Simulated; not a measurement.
Working through a ladder of methods at one geometry of C3H7AlS, SMILES C=CS[CH2][AlH2]

With the program through its Python package.

`c3h7als.xyz`
```text
12

C    -1.49020   -0.44500    1.96290
C    -0.74980    0.58170    1.52790
S     0.84040    0.22720    0.82850
C     0.33140    0.14970   -0.87050
Al    1.78190   -0.25780   -2.10520
H    -2.51440   -0.15650    2.36660
H    -1.19390   -1.43330    1.88580
H    -1.03580    1.63320    1.59930
H    -0.19320    1.12590   -1.11620
H    -0.49160   -0.67150   -0.93840
H     1.75420   -1.57100   -2.96360
H     3.03790    0.76220   -2.14330
```

Typed at the interpreter:
```pycon
>>> from pathlib import Path
>>> import dft as az
>>> import numpy as np
>>> molecule = az.Crystal.molecule_from_extxyz("c3h7als.xyz")
>>> job = (
...     molecule.calculation()
...     .basis(gaussian="cc-pVDZ")
...     .accuracy("medium")
...     .scf(lower_state_search="light")
... )
>>> print("functional    E (Ha)        dipole (D)   HOMO (eV)  LUMO (eV)")
functional    E (Ha)        dipole (D)   HOMO (eV)  LUMO (eV)
>>> for name in ["lc_wpbe", "pbe", "r2scan", "lda", "hse06", "blyp"]:
...     r = job.functional(name).forces().orbitals().run(runs_dir="runs").report
...     lines = Path(r["orbitals_path"]).read_text().splitlines()
...     field_of = lambda key: [line.split("=")[1].strip() for line in lines if line.startswith(key)]
...     orbitals = [(27.211386 * float(e), s, float(n)) for e, s, n in zip(field_of("Ene="), field_of("Spin="), field_of("Occup="))]
...     homo = max(e for e, _, n in orbitals if n > 0.5)
...     lumo = min(e for e, _, n in orbitals if n < 0.5)
...     dipole = 4.803205 * np.linalg.norm(r["charge_distribution"]["dipole_moment_e_ang"])
...     print(f"{name:10s} {r['free_energy_ev'] / 27.211386246:14.6f} {dipole:9.3f} {homo:11.3f} {lumo:10.3f}")
...
lc_wpbe       -758.803751     2.107      -9.038      0.467
pbe           -758.605700     1.934      -5.063     -2.366
r2scan        -758.956179     2.046      -5.336     -2.049
lda           -755.515430     1.984      -5.129     -2.600
hse06         -758.665414     2.032      -5.911     -1.957
blyp          -759.006961     1.835      -4.881     -2.234
```

Reading the output:
- The settings weren't tested for convergence.
- The geometry is a force-field or estimated start, not a minimum of this method, and the basis set is short of its limit. A lower total doesn't mark the better method: functionals have no common bound, and MP2 and coupled cluster aren't variational.
- Levels such as HOMO and LUMO are orbital energies: with these approximate functionals they aren't the ionisation energy and electron affinity, and their gap isn't the fundamental gap.
- For Al to Cl the sets with a tight d function, cc-pV(X+d)Z, are usual.
- hse06 follows the composition of plane-wave codes, whose totals differ by tens of mHa, up to about 0.1 Ha, from the form usual in Gaussian-basis programs (wpbeh).
- The whole script took 18 s on 1 thread of Intel(R) Xeon(R) 6975P-C (Granite Rapids), on a shared host, peak memory 0.35 GiB.

(Lines on the test bed's own set-up are left out of the output.)
